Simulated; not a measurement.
# Co3N: the cost of one run

Method: DFT PBE, scalar-relativistic, plane waves, PAW.

1 further run of the same task is left out (it didn't finish).

### Step 1. The starting structure

The structure is cubic, space group Pm-3m (No. 221). The conventional cell has a = 3.502 Å, b = 3.502 Å, c = 3.502 Å, α = 90.00°, β = 90.00°, γ = 90.00°. Around Co (site symmetry 4/mmm) lie 2 N at 1.75 Å. N (site symmetry m-3m) is surrounded by 6 Co at 1.75 Å.

Structure file:

```
CELL_PARAMETERS angstrom
3.50240 0.00000 0.00000
0.00000 3.50240 0.00000
0.00000 0.00000 3.50240
ATOMIC_POSITIONS crystal
Co 0.50000 0.00000 0.00000
Co 0.00000 0.50000 0.00000
Co 0.00000 0.00000 0.50000
N 0.00000 0.00000 0.00000
```

This is candidate A: anti-ReO3 type (Pm-3m, No. 221).

(A quick probe on a coarse mesh, which set the mesh and smearing, is not shown.)

### Step 3. Rough relaxation on the coarse mesh (candidate A)

The input, input.yaml:

```yaml
crystal:
  lattice:
    - [3.5024031569, 0.0, 0.0]
    - [0.0, 3.5024031569, 0.0]
    - [0.0, 0.0, 3.5024031569]
  atoms:
    - { symbol: Co, position: [0.5, 0.0, 0.0], spin: 0.82 }
    - { symbol: Co, position: [0.0, 0.5, 0.0], spin: 0.82 }
    - { symbol: Co, position: [0.0, 0.0, 0.5], spin: 0.82 }
    - { symbol: "N", position: [0.0, 0.0, 0.0] }
basis:
  ecutwfc: 420
kpoints:
  mp_grid: { grid: [6, 6, 6] }
hamiltonian:
  xc: pbe
scf:
  occupations: { method: gaussian, width: 0.1 }
  lower_state_search: "off"
output:
  forces: true
  stress: true
  eigenvalues: true
  populations: true
magnetization:
  spin_polarized: true
relax:
  adjacent_minimum: "off"
  f_tol: 0.04
  max_steps: 70
  cell: { stress_tol: 0.4 }
```

On the command line:

```
dft run input.yaml --threads 1 --pin off --max-ram 2560MiB --backend cpu --events-out ev --progress --plain --runs-dir out
```

Q: Estimate wall time and peak memory on 1 thread of Arm Neoverse V2, shared host.

About 36 s, with a peak of 0.34 GiB.
